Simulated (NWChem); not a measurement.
# C7H8OSi (SMILES C1=C[C@H]2C=C[Si@H](C=C2)O1) at B3LYP/MIDI!, part 2 of 2

NWChem 7.3.0. Earlier steps stand in the parts before.

### Step 3. The distorted shape

c7h8osi.nw reads:

```
echo
start c7h8osi
memory 2900 mb

geometry noautosym nocenter
 zmatrix
   C
   C 1 r2
   C 2 r3 1 a3
   C 3 r4 2 a4 1 d4
   C 4 r5 3 a5 2 d5
   Si 5 r6 4 a6 3 d6
   C 6 r7 5 a7 4 d7
   C 7 r8 6 a8 5 d8
   O 1 r9 2 a9 3 d9
   H 1 r10 2 a10 3 d10
   H 2 r11 1 a11 10 d11
   H 3 r12 4 a12 5 d12
   H 4 r13 5 a13 6 d13
   H 5 r14 4 a14 13 d14
   H 6 r15 9 a15 1 d15
   H 7 r16 8 a16 3 d16
   H 8 r17 7 a17 16 d17
 variables
   r2 1.327403
   r3 1.520335
   a3 126.79436
   r4 1.510288
   a4 108.86466
   d4 -62.05503
   r5 1.327947
   a5 122.07367
   d5 74.29426
   r6 1.880731
   a6 113.53347
   d6 -2.88417
   r7 1.880731
   a7 99.11649
   d7 43.55188
   r8 1.327947
   a8 113.53347
   d8 -43.55188
   r9 1.347441
   a9 127.91098
   d9 0.0
   r10 1.084987
   a10 120.38504
   d10 180.0
   r11 1.079135
   a11 117.14516
   d11 0.0
   r12 1.202842
   a12 108.88361
   d12 -168.46928
   r13 1.083768
   a13 122.21198
   d13 175.78852
   r14 1.079513
   a14 120.37433
   d14 -0.85986
   r15 1.446824
   a15 101.07366
   d15 180.0
   r16 1.079513
   a16 120.37433
   d16 179.53256
   r17 1.083768
   a17 122.21198
   d17 0.85986
 end
end

basis spherical
 C library "midi!"
 Si library "midi!"
 O library "midi!"
 H library "midi!"
end

dft
 xc b3lyp
 grid medium
 direct
 mulliken
 noprint "final vectors analysis"
end

property
 dipole
 efieldgrad
 moldenfile
 molden_norm janpa
end

task dft property
```

Launch:

```console
$ nwchem c7h8osi.nw > c7h8osi.out
```

Log:

```text
============================== echo of input deck ==============================
echo
start c7h8osi
memory 2900 mb

geometry noautosym nocenter
 zmatrix
   C
   C 1 r2
   C 2 r3 1 a3
   C 3 r4 2 a4 1 d4
   C 4 r5 3 a5 2 d5
   Si 5 r6 4 a6 3 d6
   C 6 r7 5 a7 4 d7
   C 7 r8 6 a8 5 d8
   O 1 r9 2 a9 3 d9
   H 1 r10 2 a10 3 d10
   H 2 r11 1 a11 10 d11
   H 3 r12 4 a12 5 d12
   H 4 r13 5 a13 6 d13
   H 5 r14 4 a14 13 d14
   H 6 r15 9 a15 1 d15
   H 7 r16 8 a16 3 d16
   H 8 r17 7 a17 16 d17
 variables
   r2 1.327403
   r3 1.520335
   a3 126.79436
   r4 1.510288
   a4 108.86466
   d4 -62.05503
   r5 1.327947
   a5 122.07367
   d5 74.29426
   r6 1.880731
   a6 113.53347
   d6 -2.88417
   r7 1.880731
   a7 99.11649
   d7 43.55188
   r8 1.327947
   a8 113.53347
   d8 -43.55188
   r9 1.347441
   a9 127.91098
   d9 0.0
   r10 1.084987
   a10 120.38504
   d10 180.0
   r11 1.079135
   a11 117.14516
   d11 0.0
   r12 1.202842
   a12 108.88361
   d12 -168.46928
   r13 1.083768
   a13 122.21198
   d13 175.78852
   r14 1.079513
   a14 120.37433
   d14 -0.85986
   r15 1.446824
   a15 101.07366
   d15 180.0
   r16 1.079513
   a16 120.37433
   d16 179.53256
   r17 1.083768
   a17 122.21198
   d17 0.85986
 end
end

basis spherical
 C library "midi!"
 Si library "midi!"
 O library "midi!"
 H library "midi!"
end

dft
 xc b3lyp
 grid medium
 direct
 mulliken
 noprint "final vectors analysis"
end

property
 dipole
 efieldgrad
 moldenfile
 molden_norm janpa
end

task dft property
================================================================================

             Northwest Computational Chemistry Package (NWChem) 7.3.0
             --------------------------------------------------------

           Job information
           ---------------

    nwchem branch   = 7.3.0
    use scalapack   = T
    input           = c7h8osi.nw
    prefix          = c7h8osi.
    data base       = ./c7h8osi.db
    status          = startup
    nproc           =        1

           Memory information
           ------------------

    heap     =     95027200 doubles =      725.0 Mbytes
    stack    =     95027197 doubles =      725.0 Mbytes
    global   =    190054400 doubles =     1450.0 Mbytes (distinct from heap & stack)
    total    =    380108797 doubles =     2900.0 Mbytes
    verify   = yes
    hardfail = no

           Directory information
           ---------------------

  0 permanent = .
  0 scratch   = .

                                NWChem Input Module
                                -------------------

 Scaling coordinates for geometry "geometry" by  1.889725989
 (inverse scale =  0.529177249)

                             Geometry "geometry" -> ""
                             -------------------------

 Output coordinates in angstroms (scale by  1.889725989 to convert to a.u.)

  No.       Tag          Charge          X              Y              Z
 ---- ---------------- ---------- -------------- -------------- --------------
    1 C                    6.0000     0.00000000     0.00000000     0.00000000
    2 C                    6.0000     0.00000000     0.00000000     1.32740300
    3 C                    6.0000     1.21746957     0.00000000     2.23799970
[... 13 lines of this table left out ...]
   17 H                    1.0000     1.91850934     2.02891989     2.75500014

      Atomic Mass
      -----------

      C                 12.000000
      Si                27.976930
      O                 15.994910
      H                  1.007825

 Effective nuclear repulsion energy (a.u.)     520.2915292701

            Nuclear Dipole moment (a.u.)
            ----------------------------
        X                 Y               Z
 ---------------- ---------------- ----------------
   231.5221824564     0.0000228256   104.5058677344

                                Z-matrix (user)
                                --------

 Units are Angstrom for bonds and degrees for angles

[... 126 lines left out ...]
  convergence criterion.
[... 15 lines left out ...]
  convergence criterion.
[... 16 lines left out ...]
          Convergence on energy requested:  1.00D-07
          Convergence on density requested:  1.00D-05
          Convergence on gradient requested:  5.00D-04
[... 23 lines left out ...]
          Spatial weights used:  Erf1
[... 1 line left out ...]
          Convergence Information
[... 1 line left out ...]
          Convergence aids based upon iterative change in
          total energy or number of iterations.
[... 26 lines left out ...]
 Total energy =    -633.646288
 1-e energy   =   -1892.594486
 2-e energy   =     738.656669
[... 29 lines left out ...]
   convergence    iter        energy       DeltaE   RMS-Dens  Diis-err    time
[... 31 lines left out ...]
         Total DFT energy =     -632.748743479935
      One electron energy =    -1899.204294817139
           Coulomb energy =      816.435179060928
    Exchange-Corr. energy =      -70.271156993778
 Nuclear repulsion energy =      520.291529270054
[... 51 lines left out ...]
          Dipole Moment
[... 5 lines left out ...]
   Dipole moment        0.3839554704 A.U.
[... 3 lines left out ...]
   -EFC- dipole         0.0000000000 A.U.
   Total dipole         0.3839554704 A.U.
[... 1 line left out ...]
   Dipole moment        0.9759248373 Debye(s)
[... 3 lines left out ...]
   -EFC- dipole         0.0000000000 DEBYE(S)
   Total dipole         0.9759248373 DEBYE(S)
[... 205 lines left out ...]
        0.866874       0.000000      -0.498527
        0.000000       1.000000       0.000000
        0.498527      -0.000000       0.866874

 ------------------------------------------------------------
   Atom      X         Y         Z
 ------------------------------------------------------------
   11 H   -1.81465  -0.00000   3.43884
 ------------------------------------------------------------

 Electric field gradient in molecular frame (a.u.)
         XX             YY             ZZ             XY             XZ             YZ
 ------------------------------------------------------------------------------------------
       -0.221496       0.176650       0.044846      -0.000000       0.189612      -0.000000

 Principal components (a.u.) and orientation
 of principal axis w.r.t. absolute frame                      Asymmetry parameter eta
 --------------------------------------------------------------------------------------
       -0.320030       0.176650       0.143381                       0.103956

        0.887340      -0.000000       0.461116
        0.000000       1.000000       0.000000
       -0.461116      -0.000000       0.887340

 ------------------------------------------------------------
   Atom      X         Y         Z
 ------------------------------------------------------------
   12 H    1.55958   0.00000   6.37804
 ------------------------------------------------------------

 Electric field gradient in molecular frame (a.u.)
         XX             YY             ZZ             XY             XZ             YZ
 ------------------------------------------------------------------------------------------
        0.056566       0.079828      -0.136394       0.000000       0.075740       0.000000

 Principal components (a.u.) and orientation
 of principal axis w.r.t. absolute frame                      Asymmetry parameter eta
 --------------------------------------------------------------------------------------
       -0.162572       0.082744       0.079828                       0.017939

       -0.326667       0.945139      -0.000003
       -0.000000       0.000003       1.000000
        0.945139       0.326667      -0.000001

 ------------------------------------------------------------
   Atom      X         Y         Z
 ------------------------------------------------------------
   13 H    3.62546  -3.83410   5.20620
 ------------------------------------------------------------

 Electric field gradient in molecular frame (a.u.)
         XX             YY             ZZ             XY             XZ             YZ
 ------------------------------------------------------------------------------------------
        0.153770      -0.079143      -0.074627      -0.021839       0.033363       0.231426

 Principal components (a.u.) and orientation
 of principal axis w.r.t. absolute frame                      Asymmetry parameter eta
 --------------------------------------------------------------------------------------
       -0.311590       0.164197       0.147393                       0.053930

        0.083526       0.755005      -0.650378
        0.707013       0.415038       0.572604
       -0.702250       0.507653       0.499132

 ------------------------------------------------------------
   Atom      X         Y         Z
 ------------------------------------------------------------
   14 H    6.23417  -4.43777   1.42555
 ------------------------------------------------------------

 Electric field gradient in molecular frame (a.u.)
         XX             YY             ZZ             XY             XZ             YZ
 ------------------------------------------------------------------------------------------
        0.037689      -0.185487       0.147798       0.211479       0.039677      -0.057108

 Principal components (a.u.) and orientation
 of principal axis w.r.t. absolute frame                      Asymmetry parameter eta
 --------------------------------------------------------------------------------------
       -0.323236       0.167332       0.155904                       0.035356

       -0.512025       0.804752      -0.300339
        0.846513       0.413417      -0.335415
        0.145760       0.425982       0.892913

 ------------------------------------------------------------
   Atom      X         Y         Z
 ------------------------------------------------------------
   15 H    6.31757   0.00000  -2.97042
 ------------------------------------------------------------

 Electric field gradient in molecular frame (a.u.)
         XX             YY             ZZ             XY             XZ             YZ
 ------------------------------------------------------------------------------------------
        0.018817       0.087168      -0.105985       0.000000       0.114524      -0.000000

 Principal components (a.u.) and orientation
 of principal axis w.r.t. absolute frame                      Asymmetry parameter eta
 --------------------------------------------------------------------------------------
       -0.174005       0.087168       0.086837                       0.001897

       -0.510658       0.000003       0.859784
        0.000000       1.000000      -0.000003
        0.859784       0.000002       0.510658

 ------------------------------------------------------------
   Atom      X         Y         Z
 ------------------------------------------------------------
   16 H    6.23417   4.43778   1.42555
 ------------------------------------------------------------

 Electric field gradient in molecular frame (a.u.)
         XX             YY             ZZ             XY             XZ             YZ
 ------------------------------------------------------------------------------------------
        0.037689      -0.185487       0.147798      -0.211479       0.039677       0.057107

 Principal components (a.u.) and orientation
 of principal axis w.r.t. absolute frame                      Asymmetry parameter eta
 --------------------------------------------------------------------------------------
       -0.323236       0.167332       0.155904                       0.035356

        0.512026       0.804752      -0.300339
        0.846513      -0.413417       0.335415
       -0.145760       0.425982       0.892913

 ------------------------------------------------------------
   Atom      X         Y         Z
 ------------------------------------------------------------
   17 H    3.62546   3.83410   5.20620
 ------------------------------------------------------------

 Electric field gradient in molecular frame (a.u.)
         XX             YY             ZZ             XY             XZ             YZ
 ------------------------------------------------------------------------------------------
        0.153770      -0.079143      -0.074627       0.021839       0.033363      -0.231426

 Principal components (a.u.) and orientation
 of principal axis w.r.t. absolute frame                      Asymmetry parameter eta
 --------------------------------------------------------------------------------------
       -0.311590       0.164197       0.147393                       0.053930

       -0.083526       0.755005      -0.650378
        0.707013      -0.415038      -0.572605
        0.702250       0.507653       0.499132

 MOLDEN output will be written to the file ./c7h8osi.molden
  do_norm_janpa  T
  do_norm_nwchem  F
  molden scftype: RHF                  spinref:                     1

 Task  times  cpu:       40.7s     wall:       40.7s
 Total times  cpu:       40.8s     wall:       40.8s
```

Run time: 41 s. Hardware: 1 thread of Intel Xeon Platinum 8488C (Sapphire Rapids), shared host; peak memory 0.31 GiB.

Atomic charges (e):

| atom | Mulliken | Löwdin |
| --- | --- | --- |
| C1 | +0.240 | +0.130 |
| C2 | -0.170 | -0.190 |
| C3 | -0.450 | -0.110 |
| C4 | -0.070 | -0.060 |
| C5 | -0.400 | -0.270 |
| Si6 | +0.910 | +0.470 |
| C7 | -0.400 | -0.270 |
| C8 | -0.070 | -0.060 |
| O9 | -0.620 | -0.280 |
| H10 | +0.150 | +0.090 |
| H11 | +0.150 | +0.100 |
| H12 | +0.170 | +0.100 |
| H13 | +0.160 | +0.100 |
| H14 | +0.160 | +0.100 |
| H15 | -0.090 | -0.050 |
| H16 | +0.160 | +0.100 |
| H17 | +0.160 | +0.100 |

### Step 4. Outcome

What follows sums up all 2 parts.

Level: B3LYP/MIDI!.

| quantity | value |
| --- | --- |
| first shape: total energy | -632.75435 Eh |
| first shape: dipole moment | 1.06 D |
| first shape: HOMO energy | -5.78 eV |
| first shape: LUMO energy | -0.65 eV |
| first shape: HOMO–LUMO gap | 5.13 eV |
| distorted shape: total energy | -632.74874 Eh |
| distorted shape: dipole moment | 0.98 D |
| energy change with the C3–H12 bond stretched from 1.093 to 1.203 Å | 0.153 eV |

What this shows: With the C3–H12 bond stretched from 1.093 to 1.203 Å the energy rises by 0.15 eV (14.7 kJ/mol). The first shape isn't relaxed at this level, so the change isn't measured from a minimum. Mulliken charges (distorted shape) run from -0.62 on O9 to +0.91 on Si6; they depend strongly on the basis.
